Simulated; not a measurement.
# TiCl2: a scan of the volume

This session on TiCl2 sets out to follow the energy without spin against volume.

Method: DFT PBEsol, scalar-relativistic, plane waves, PAW.

1 further run of the same task is left out (set aside as unsound or not needed).

## Step 1: The starting structure

It takes space group Fm-3m (No. 225, cubic). Conventional cell: a = 6.117 Å, b = 6.117 Å, c = 6.117 Å, α = 90.00°, β = 90.00°, γ = 90.00°. Ti (site symmetry m-3m) has 8 Cl at 2.65 Å as nearest neighbours. Around Cl (site symmetry -43m) lie 4 Ti at 2.65 Å.

Structure file:

```cif
data_structure
_symmetry_space_group_name_H-M 'Fm-3m'
_symmetry_Int_Tables_number 225
_cell_length_a 6.1170
_cell_length_b 6.1170
_cell_length_c 6.1170
_cell_angle_alpha 90.000
_cell_angle_beta 90.000
_cell_angle_gamma 90.000
_cell_volume 228.89
loop_
_atom_site_label
_atom_site_type_symbol
_atom_site_symmetry_multiplicity
_atom_site_Wyckoff_symbol
_atom_site_fract_x
_atom_site_fract_y
_atom_site_fract_z
_atom_site_occupancy
Ti1 Ti 4 a 0.00000 0.00000 0.00000 1
Cl1 Cl 8 c 0.25000 0.75000 0.75000 1
```

This cell was relaxed beforehand with the same method: volume 19.07 Å³/atom, gap on the mesh 0.85 eV, site moments up to 1.6 μB.

The structure is invented: a known structure type filled with these elements, not a reported compound.

## Step 2: V/V0 = 0.8, start: no spin polarisation

input.yaml

```yaml
crystal:
  lattice:
    - [0.0, 2.8392792631, 2.8392792631]
    - [2.8392792631, 0.0, 2.8392792631]
    - [2.8392792631, 2.8392792631, 0.0]
  atoms:
    - { symbol: Ti, position: [0.0, 0.0, 0.0] }
    - { symbol: Cl, position: [0.25, 0.25, 0.25] }
    - { symbol: Cl, position: [0.75, 0.75, 0.75] }
basis:
  ecutwfc: 420
kpoints:
  mp_grid: { grid: [8, 8, 8] }
hamiltonian:
  xc: pbesol
scf:
  occupations: { method: gaussian, width: 0.02 }
output:
  forces: true
  stress: true
  eigenvalues: true
```

Run with:

```
$ dft run input.yaml --threads 1 --pin off --max-ram 2560MiB --backend cpu --events-out ev --progress --plain --runs-dir out
```

The program printed (excerpt; [...] marks lines left out):

```text
Warning: RAYON_NUM_THREADS=1 ignored (pool sized by the plan → 1); use --threads N
[...]
Pseudopotentials: kind: paw
Pseudopotential: Ti, paw, valence charge 12, recommended cutoff 420 eV (normal), Ti.paw
Pseudopotential: Cl, paw, valence charge 7, recommended cutoff 420 eV (normal), Cl.paw
Functional definition: PBEsol
[...]
Crystal: 3 atoms, lattice volume = 45.778 Å³
Basis set: ecut = 420 eV, 893 PW (Γ), exchange–correlation on 54×54×54 points (8 copies of the dense FFT grid, shifted against one another)
Bands: 17, of which v1, the nominal top of the filled ones, is band 13 counted from 1 (12 counted from 0)
Symmetry: 48 space group operations
Space group: Fm-3m (ITA 225), of the structure as read, at distance tolerance 3.6e-5 Å
k-points: 29 of 512
[...]
SCF iter   1: F=—  HF=-4597.991366 eV  |F-HF|=—  |Δ(HF+E_count)|=         —  Δρ=1.08e-2  dr2=4.67e-2  ethr=1.77e-3  ⟨swp⟩=6.0  Hψ=2556  notcnv=0
[...]
SCF iter   8: F=-4597.982271 eV  HF=-4597.982271 eV  |F-HF|=4.93e-9  |Δ(HF+E_count)|=   4.75e-8  Δρ=4.60e-6  dr2=8.39e-9  ethr=3.85e-10  ⟨swp⟩=5.2  Hψ=2113  notcnv=0
[...]
SCF converged after 8 iterations
Free energy (F): -4597.982271 eV
[...]
E sigma→0 (E₀):  -4597.981366 eV
Entropy (-TS):   -0.001809 eV (-0.603 meV/atom)
Fermi energy:    12.795588 eV
[...]
--- Forces (eV/Å), atoms counted from 1 ---
  atom   1  Ti    -0.00000000     0.00000000     0.00000000
  atom   2  Cl    -0.00000000     0.00000000    -0.00000000
  atom   3  Cl     0.00000000    -0.00000000     0.00000000
[...]
--- Stress (GPa, compression-positive) ---
       20.018493       0.000000      -0.000000
       -0.000000      20.018493      -0.000000
        0.000000       0.000000      20.018493
  P = ⅓ Tr σ = 20.0185 GPa (200.185 kbar)
--- Band table (eV; the first three rows and the last of 29) ---
  k-point 0: bands = ["-44.4807", "-20.9198", "-20.9198", "-20.9198", "-6.9620", "-3.2985", "4.6358", "4.6358", "4.6358", "8.8746", "8.8746", "8.8746", "12.1242", "12.1242", "15.7508", "15.7508", "15.7508"]
[...]
```

It took 2.4 s on 1 thread of Intel Xeon Platinum 8259CL at 2.50GHz (Skylake/Cascade Lake), shared host; peak memory 0.38 GiB.

Result: -1532.6605 eV/atom at zero smearing, pressure 20.02 GPa and no gap on the mesh.

## Step 3: V/V0 = 0.86, start: no spin polarisation

input.yaml: that of step 2 with these lines changed.

```diff
@@ -2,5 +2,5 @@
   lattice:
-    - [0.0, 2.8392792631, 2.8392792631]
-    - [2.8392792631, 0.0, 2.8392792631]
-    - [2.8392792631, 2.8392792631, 0.0]
+    - [0.0, 2.9085571299, 2.9085571299]
+    - [2.9085571299, 0.0, 2.9085571299]
+    - [2.9085571299, 2.9085571299, 0.0]
   atoms:
@@ -21 +21,5 @@
   eigenvalues: true
+  write_density: true
+  write_potential: true
+  elf: true
+  volumetric_format: npy
```

Run with:

```
$ dft run input.yaml --threads 1 --pin off --max-ram 2560MiB --backend cpu --events-out ev --progress --plain --runs-dir out
```

The program printed (excerpt; [...] marks lines left out):

```text
Warning: RAYON_NUM_THREADS=1 ignored (pool sized by the plan → 1); use --threads N
[...]
[... 4 set-up lines as earlier in the session ...]
[...]
Crystal: 3 atoms, lattice volume = 49.211 Å³
Basis set: ecut = 420 eV, 941 PW (Γ), exchange–correlation on 60×60×60 points (8 copies of the dense FFT grid, shifted against one another)
Bands: 17, of which v1, the nominal top of the filled ones, is band 13 counted from 1 (12 counted from 0)
[... 1 set-up line as earlier in the session ...]
Space group: Fm-3m (ITA 225), of the structure as read, at distance tolerance 3.7e-5 Å
k-points: 29 of 512
[...]
SCF iter   1: F=—  HF=-4598.306917 eV  |F-HF|=—  |Δ(HF+E_count)|=         —  Δρ=1.11e-2  dr2=4.62e-2  ethr=1.77e-3  ⟨swp⟩=5.9  Hψ=2477  notcnv=0
[...]
SCF iter   8: F=-4598.297930 eV  HF=-4598.297930 eV  |F-HF|=1.78e-9  |Δ(HF+E_count)|=   2.79e-7  Δρ=2.42e-6  dr2=1.46e-9  ethr=3.85e-10  ⟨swp⟩=9.3  Hψ=3378  notcnv=0
[...]
SCF converged after 8 iterations
Free energy (F): -4598.297930 eV
[...]
E sigma→0 (E₀):  -4598.296955 eV
Entropy (-TS):   -0.001950 eV (-0.650 meV/atom)
Fermi energy:    11.680931 eV
[...]
--- Forces (eV/Å), atoms counted from 1 ---
  atom   1  Ti     0.00000000    -0.00000000    -0.00000000
  atom   2  Cl    -0.00000000    -0.00000000     0.00000000
  atom   3  Cl    -0.00000000    -0.00000000    -0.00000000
[...]
--- Stress (GPa, compression-positive) ---
       10.042401       0.000000      -0.000000
        0.000000      10.042401       0.000000
        0.000000      -0.000000      10.042401
  P = ⅓ Tr σ = 10.0424 GPa (100.424 kbar)
--- Band table (eV; the first three rows and the last of 29) ---
  k-point 0: bands = ["-45.7356", "-22.1500", "-22.1500", "-22.1500", "-7.6196", "-4.4428", "3.9152", "3.9152", "3.9152", "7.7220", "7.7220", "7.7220", "11.1255", "11.1255", "14.2799", "14.2799", "14.2799"]
[...]
```

Run time: 4 s. Hardware: 1 thread of Intel Xeon Platinum 8259CL at 2.50GHz (Skylake/Cascade Lake), shared host; peak memory 0.39 GiB.

The maps below are laid out on this run's own conventional cell (a, b, c = 5.817, 5.817, 5.817 Å).

Density in a lattice plane of the grid's cell (edges 5.82 and 5.82 Å, at 0.250 of the third edge), which holds Cl.

Values in e/Å³, 12 rows by 12 columns:
```
0.11 0.19 0.44 0.62 0.44 0.19 0.11 0.19 0.44 0.62 0.44 0.19
0.16 0.44 1.47 1.80 1.47 0.44 0.16 0.44 1.47 1.80 1.47 0.44
0.19 0.62 1.80 0.27 1.80 0.62 0.19 0.62 1.80 0.27 1.80 0.62
0.16 0.44 1.47 1.80 1.47 0.44 0.16 0.44 1.47 1.80 1.47 0.44
0.11 0.19 0.44 0.62 0.44 0.19 0.11 0.19 0.44 0.62 0.44 0.19
0.10 0.11 0.16 0.19 0.16 0.11 0.10 0.11 0.16 0.19 0.16 0.11
0.11 0.19 0.44 0.62 0.44 0.19 0.11 0.19 0.44 0.62 0.44 0.19
0.16 0.44 1.47 1.80 1.47 0.44 0.16 0.44 1.47 1.80 1.47 0.44
0.19 0.62 1.80 0.27 1.80 0.62 0.19 0.62 1.80 0.27 1.80 0.62
0.16 0.44 1.47 1.80 1.47 0.44 0.16 0.44 1.47 1.80 1.47 0.44
0.11 0.19 0.44 0.62 0.44 0.19 0.11 0.19 0.44 0.62 0.44 0.19
0.10 0.11 0.16 0.19 0.16 0.11 0.10 0.11 0.16 0.19 0.16 0.11
```
Columns run along the first of these edges and rows up along the second, over one cell in 12 and 12 even steps from the bottom left corner. Atoms in the plane (fractional): Cl at (0.25, 0.25), Cl at (0.75, 0.75), Cl at (0.25, 0.75), Cl at (0.75, 0.25).

ELF in the same plane.

Values, 12 rows by 12 columns:
```
0.10 0.30 0.65 0.72 0.65 0.31 0.10 0.30 0.65 0.72 0.65 0.31
0.10 0.65 0.86 0.79 0.86 0.65 0.10 0.65 0.86 0.79 0.86 0.65
0.10 0.72 0.79 0.32 0.79 0.72 0.11 0.72 0.79 0.32 0.79 0.72
0.10 0.65 0.86 0.79 0.86 0.65 0.10 0.65 0.86 0.79 0.86 0.65
0.10 0.31 0.65 0.72 0.65 0.30 0.10 0.31 0.65 0.72 0.65 0.30
0.12 0.10 0.10 0.10 0.10 0.10 0.12 0.10 0.10 0.11 0.10 0.10
0.10 0.30 0.65 0.72 0.65 0.31 0.10 0.30 0.65 0.72 0.65 0.31
0.10 0.65 0.86 0.79 0.86 0.65 0.10 0.65 0.86 0.79 0.86 0.65
0.11 0.72 0.79 0.32 0.79 0.72 0.10 0.72 0.79 0.32 0.79 0.72
0.10 0.65 0.86 0.79 0.86 0.65 0.10 0.65 0.86 0.79 0.86 0.65
0.10 0.31 0.65 0.72 0.65 0.30 0.10 0.31 0.65 0.72 0.65 0.30
0.12 0.10 0.10 0.11 0.10 0.10 0.12 0.10 0.10 0.10 0.10 0.10
```
Columns run along the first of these edges and rows up along the second, over one cell in 12 and 12 even steps from the bottom left corner. Atoms in the plane (fractional): Cl at (0.25, 0.25), Cl at (0.75, 0.75), Cl at (0.25, 0.75), Cl at (0.75, 0.25).

Both are smooth fields of the valence electrons: close to the nuclei they are not physical.

Maxima of ELF outside the ion cores: 0.90 in the shell around Cl, 0.8 Å from Cl.

This run gives -1532.7657 eV/atom at zero smearing, pressure 10.04 GPa and no gap on the mesh.

## Step 4: V/V0 = 0.92, start: no spin polarisation

input.yaml

```yaml
crystal:
  lattice:
    - [0.0, 2.9746832225, 2.9746832225]
    - [2.9746832225, 0.0, 2.9746832225]
    - [2.9746832225, 2.9746832225, 0.0]
  atoms:
    - { symbol: Ti, position: [0.0, 0.0, 0.0] }
    - { symbol: Cl, position: [0.25, 0.25, 0.25] }
    - { symbol: Cl, position: [0.75, 0.75, 0.75] }
basis:
  ecutwfc: 420
kpoints:
  mp_grid: { grid: [8, 8, 8] }
hamiltonian:
  xc: pbesol
scf:
  occupations: { method: gaussian, width: 0.02 }
output:
  forces: true
  stress: true
  eigenvalues: true
```

Run with:

```
$ dft run input.yaml --threads 1 --pin off --max-ram 2560MiB --backend cpu --events-out ev --progress --plain --runs-dir out
```

The program printed (excerpt; [...] marks lines left out):

```text
[...]
SCF converged after 8 iterations
Free energy (F): -4598.433997 eV
[...]
E sigma→0 (E₀):  -4598.433027 eV
Entropy (-TS):   -0.001941 eV (-0.647 meV/atom)
Fermi energy:    10.700029 eV
[...]
--- Forces (eV/Å), atoms counted from 1 ---
  atom   1  Ti    -0.00000000     0.00000000     0.00000000
  atom   2  Cl    -0.00000000     0.00000000    -0.00000000
  atom   3  Cl    -0.00000000    -0.00000000    -0.00000000
[...]
--- Stress (GPa, compression-positive) ---
        3.072363       0.000000       0.000000
        0.000000       3.072363       0.000000
        0.000000      -0.000000       3.072363
  P = ⅓ Tr σ = 3.0724 GPa (30.724 kbar)
--- Band table (eV; the first three rows and the last of 29) ---
  k-point 0: bands = ["-46.8354", "-23.2314", "-23.2314", "-23.2314", "-8.1972", "-5.4302", "3.2861", "3.2861", "3.2861", "6.7239", "6.7239", "6.7239", "10.2335", "10.2335", "12.9961", "12.9961", "12.9961"]
[...]
```

It took 2.9 s on 1 thread of Intel Xeon Platinum 8259CL at 2.50GHz (Skylake/Cascade Lake), shared host; peak memory 0.38 GiB.

Result: -1532.8110 eV/atom at zero smearing, pressure 3.07 GPa and no gap on the mesh.

## Step 5: V/V0 = 0.96, start: no spin polarisation

input.yaml: that of step 4 with these lines changed.

```diff
@@ -2,5 +2,5 @@
   lattice:
-    - [0.0, 2.9746832225, 2.9746832225]
-    - [2.9746832225, 0.0, 2.9746832225]
-    - [2.9746832225, 2.9746832225, 0.0]
+    - [0.0, 3.0171844392, 3.0171844392]
+    - [3.0171844392, 0.0, 3.0171844392]
+    - [3.0171844392, 3.0171844392, 0.0]
   atoms:
```

Run with:

```
$ dft run input.yaml --threads 1 --pin off --max-ram 2560MiB --backend cpu --events-out ev --progress --plain --runs-dir out
```

The program printed (excerpt; [...] marks lines left out):

```text
[...]
SCF converged after 8 iterations
Free energy (F): -4598.452374 eV
[...]
E sigma→0 (E₀):  -4598.451267 eV
Entropy (-TS):   -0.002214 eV (-0.738 meV/atom)
Fermi energy:    10.106851 eV
[...]
--- Forces (eV/Å), atoms counted from 1 ---
  atom   1  Ti     0.00000000     0.00000000     0.00000000
  atom   2  Cl     0.00000000    -0.00000000     0.00000000
  atom   3  Cl    -0.00000000    -0.00000000     0.00000000
[...]
--- Stress (GPa, compression-positive) ---
       -0.361405      -0.000000      -0.000000
       -0.000000      -0.361405      -0.000000
        0.000000      -0.000000      -0.361405
  P = ⅓ Tr σ = -0.3614 GPa (-3.614 kbar)
--- Band table (eV; the first three rows and the last of 29) ---
  k-point 0: bands = ["-47.4975", "-23.8838", "-23.8838", "-23.8838", "-8.5447", "-6.0151", "2.9096", "2.9096", "2.9096", "6.1310", "6.1310", "6.1310", "9.6888", "9.6888", "12.2265", "12.2265", "12.2265"]
[...]
```

Wall time 3.9 s (1 thread of Intel Xeon Platinum 8259CL at 2.50GHz (Skylake/Cascade Lake), shared host); peak memory 0.38 GiB.

This run gives -1532.8171 eV/atom at zero smearing, pressure -0.36 GPa and no gap on the mesh.

## Step 6: V/V0 = 1.04, start: no spin polarisation

input.yaml: that of step 5 with these lines changed.

```diff
@@ -2,5 +2,5 @@
   lattice:
-    - [0.0, 3.0171844392, 3.0171844392]
-    - [3.0171844392, 0.0, 3.0171844392]
-    - [3.0171844392, 3.0171844392, 0.0]
+    - [0.0, 3.0987691808, 3.0987691808]
+    - [3.0987691808, 0.0, 3.0987691808]
+    - [3.0987691808, 3.0987691808, 0.0]
   atoms:
@@ -21 +21,5 @@
   eigenvalues: true
+  write_density: true
+  write_potential: true
+  elf: true
+  volumetric_format: npy
```

Run with:

```
$ dft run input.yaml --threads 1 --pin off --max-ram 2560MiB --backend cpu --events-out ev --progress --plain --runs-dir out
```

The program printed:

```text
Warning: RAYON_NUM_THREADS=1 ignored (pool sized by the plan → 1); use --threads N
Engine: dft, x86_64-unknown-linux-gnu
[... 4 set-up lines as earlier in the session ...]
  exchange = pbesol_x
  correlation = pbesol_c
Crystal: 3 atoms, lattice volume = 59.511 Å³
Basis set: ecut = 420 eV, 1211 PW (Γ), exchange–correlation on 60×60×60 points (8 copies of the dense FFT grid, shifted against one another)
Bands: 17, of which v1, the nominal top of the filled ones, is band 13 counted from 1 (12 counted from 0)
[... 1 set-up line as earlier in the session ...]
Space group: Fm-3m (ITA 225), of the structure as read, at distance tolerance 3.9e-5 Å
k-points: 29 of 512
Non-local potential: Ti, projectors of the file, l = 0: 3, l = 1: 2, l = 2: 3, l = 3: 1
Non-local potential: Cl, projectors of the file, l = 0: 2, l = 1: 2, l = 2: 2
PAW form: soft (Blöchl's): semilocal exchange-correlation on the pseudo side does not see the compensation charge
PAW frozen core: Ti, regenerated for the run's functional, and the local potential with it (the file was generated under x = pbe(κ = 0.804, μ = 0.2195149727645171), c = pbe(β = 0.06672455060314922))
PAW frozen core: Cl, regenerated for the run's functional, and the local potential with it (the file was generated under x = pbe(κ = 0.804, μ = 0.2195149727645171), c = pbe(β = 0.06672455060314922))
PAW one-centre angular grid: Ti, 590 points (default); XC on 64 Gauss nodes
PAW one-centre angular grid: Cl, 110 points (default); XC on 64 Gauss nodes
Initial density: superposition of atomic densities (neutral atoms: chi_scale 0, normalization atom), corrected by the library's trained network
Initial wavefunctions: pseudopotential atomic-orbital guess
Functional: x = pbesol(κ = 0.804, μ = 0.12345679012345678), c = pbesol(β = 0.046)
SCF iter   1: F=—  HF=-4598.373423 eV  |F-HF|=—  |Δ(HF+E_count)|=         —  Δρ=1.19e-2  dr2=5.09e-2  ethr=1.77e-3  ⟨swp⟩=5.7  Hψ=2432  notcnv=0
preconditioner: auto → LDOS  [metal: Δε(μ)=0.020 eV  Ē_g=8.468 eV  σ=0.020 eV  W_gap=0.44  n_scr=14 (ndim 8)  ℏωp=20.4 eV  f_vac=0.049  D(μ)=12.56/eV (n_scr^D=258)  β→1.0]
SCF iter   2: F=—  HF=-4598.373023 eV  |F-HF|=—  |Δ(HF+E_count)|=   4.01e-4  Δρ=5.42e-3  dr2=3.38e-2  ethr=1.96e-4  ⟨swp⟩=2.1  Hψ=1076  notcnv=0  defer=1
SCF iter   3: F=—  HF=-4598.370593 eV  |F-HF|=—  |Δ(HF+E_count)|=   2.43e-3  Δρ=4.39e-3  dr2=1.66e-2  ethr=1.30e-4  ⟨swp⟩=2.1  Hψ=808  notcnv=0  defer=1
SCF iter   4: F=—  HF=-4598.369175 eV  |F-HF|=—  |Δ(HF+E_count)|=   1.42e-3  Δρ=3.13e-3  dr2=9.12e-3  ethr=6.39e-5  ⟨swp⟩=2.1  Hψ=651  notcnv=0  defer=1
SCF iter   5: F=—  HF=-4598.367418 eV  |F-HF|=—  |Δ(HF+E_count)|=   1.76e-3  Δρ=5.53e-4  dr2=2.31e-4  ethr=3.51e-5  ⟨swp⟩=2.0  Hψ=636  notcnv=0  defer=1
SCF iter   6: F=—  HF=-4598.367566 eV  |F-HF|=—  |Δ(HF+E_count)|=   1.48e-4  Δρ=2.79e-4  dr2=5.44e-5  ethr=8.89e-7  ⟨swp⟩=2.4  Hψ=807  notcnv=0  defer=1
SCF iter   7: F=—  HF=-4598.367598 eV  |F-HF|=—  |Δ(HF+E_count)|=   3.23e-5  Δρ=3.75e-5  dr2=5.13e-7  ethr=2.09e-7  ⟨swp⟩=2.6  Hψ=809  notcnv=0  defer=1
SCF iter   8: F=-4598.367600 eV  HF=-4598.367600 eV  |F-HF|=2.35e-8  |Δ(HF+E_count)|=   1.58e-6  Δρ=5.39e-6  dr2=9.31e-9  ethr=3.85e-10  ⟨swp⟩=9.6  Hψ=3532  notcnv=0
SCF 1 converged in 8 iterations: F = -4598.367600 eV  dr2 = 9.31e-9
SCF converged after 8 iterations
Free energy (F): -4598.367600 eV
Harris-Foulkes:  -4598.367600 eV  (|F-HF|=2.35e-8)
Internal energy: -4598.364745 eV  (E = F + TS)
E sigma→0 (E₀):  -4598.366172 eV
Entropy (-TS):   -0.002855 eV (-0.952 meV/atom)
Fermi energy:    9.039040 eV
--- Per-component energies (eV) ---
  E_band       = -221.201987
  E_kinetic    = 592.130935
  E_local      = -1487.003867  (includes V_loc(G=0)·N_el)
  E_nonlocal   = 70.570452
  E_hartree    = 565.784848
  E_xc         = -307.206475
  E_vxc        = -362.485931  (∫ρ·V_xc dr)
  E_paw        = -2306.871337  (= ΣΔE_a)
  E_vpaw       = -165.983660  (= ΣTr[D̂ρ^β])
  E_aug_tail   = 0.000302  (compensation charges beyond the density's cutoff)
  E_ewald      = -1726.065852
  E_core_change = 0.296249  (= ΣΔE_core)
  E_smearing   = -0.002855  (= −TS)
  E_closure    = 0.000000  (closes the sum)
  Σ components = -4598.367600   (vs F -4598.367600, Δ=0.00e0)
--- Forces (eV/Å), atoms counted from 1 ---
  atom   1  Ti     0.00000000    -0.00000000    -0.00000000
  atom   2  Cl    -0.00000000     0.00000000     0.00000000
  atom   3  Cl    -0.00000000     0.00000000     0.00000000
  max |Σ_I F_I| component: 1.39e-17 eV/Å
--- Stress (GPa, compression-positive) ---
       -5.186511      -0.000000       0.000000
       -0.000000      -5.186511       0.000000
        0.000000       0.000000      -5.186511
  P = ⅓ Tr σ = -5.1865 GPa (-51.865 kbar)
--- Band table (eV; the first three rows and the last of 29) ---
  k-point 0: bands = ["-48.6821", "-25.0537", "-25.0537", "-25.0537", "-9.1648", "-7.0391", "2.2431", "2.2431", "2.2431", "5.0896", "5.0896", "5.0896", "8.6994", "8.6994", "10.8571", "10.8571", "10.8571"]
  k-point 1: bands = ["-48.6820", "-25.0558", "-25.0540", "-25.0540", "-9.0810", "-7.1329", "2.3145", "2.3145", "2.3801", "4.7588", "4.8857", "4.8857", "8.8285", "8.8285", "10.4601", "10.7359", "10.7359"]
  k-point 2: bands = ["-48.6818", "-25.0610", "-25.0547", "-25.0547", "-8.8470", "-7.3830", "2.5183", "2.5183", "2.6946", "4.0856", "4.4221", "4.4221", "9.0077", "9.0077", "9.8922", "10.5954", "10.5954"]
  k-point 28: bands = ["-48.6814", "-25.0637", "-25.0637", "-25.0583", "-8.0448", "-8.0448", "1.3417", "1.5503", "3.4306", "3.4306", "5.1302", "5.7532", "9.1770", "9.1771", "9.7053", "9.7053", "10.2115"]
```

Run time: 3.5 s. Hardware: 1 thread of Intel Xeon Platinum 8259CL at 2.50GHz (Skylake/Cascade Lake), shared host; peak memory 0.4 GiB.

Axes a, b and c in the maps are those of this run's conventional cell (a, b, c = 6.198, 6.198, 6.198 Å).

Density in a lattice plane of the grid's cell (edges 6.20 and 6.20 Å, at 0.250 of the third edge), which holds Cl.

Ten even steps from '0' (0.01 e/Å³) to '9' (1.66 e/Å³):
```
000011111000000011111000
000123432100000123432100
001368986310001368986310
012599689521012599689521
012694049621012694049621
012598699521012598699521
001368986310001368986310
000123432100000123432100
000011111000000011111000
000000000000000000000000
000011111000000011111000
000123432100000123432100
001368986310001368986310
012599689521012599689521
012694049621012694049621
012598699521012598699521
001368986310001368986310
000123432100000123432100
000011111000000011111000
000000000000000000000000
```
Columns run along the first of these edges and rows up along the second, over one cell in 24 and 20 even steps from the bottom left corner. Atoms in the plane (fractional): Cl at (0.25, 0.25), Cl at (0.75, 0.75), Cl at (0.25, 0.75), Cl at (0.75, 0.25).

ELF in the same plane.

Ten even steps from '0' (0.08) to '9' (0.86):
```
000133433200000133433200
003689998630003689998630
016999999961016999999961
027997679972027997679972
028984148982028984148982
027997679972027997679972
016999999961016999999961
003689998630003689998630
000233433100000233433100
000000000000000000000000
000133433200000133433200
003689998630003689998630
016999999961016999999961
027997679972027997679972
028984148982028984148982
027997679972027997679972
016999999961016999999961
003689998630003689998630
000233433100000233433100
000000000000000000000000
```
Columns run along the first of these edges and rows up along the second, over one cell in 24 and 20 even steps from the bottom left corner. Atoms in the plane (fractional): Cl at (0.25, 0.25), Cl at (0.75, 0.75), Cl at (0.25, 0.75), Cl at (0.75, 0.25).

Both are smooth fields of the valence electrons: close to the nuclei they are not physical.

The highest ELF values outside the cores: 0.89 in the shell around Cl, 0.8 Å from Cl.

This run gives -1532.7887 eV/atom at zero smearing, pressure -5.19 GPa and no gap on the mesh.

(Part 1 of 2 ends here.)
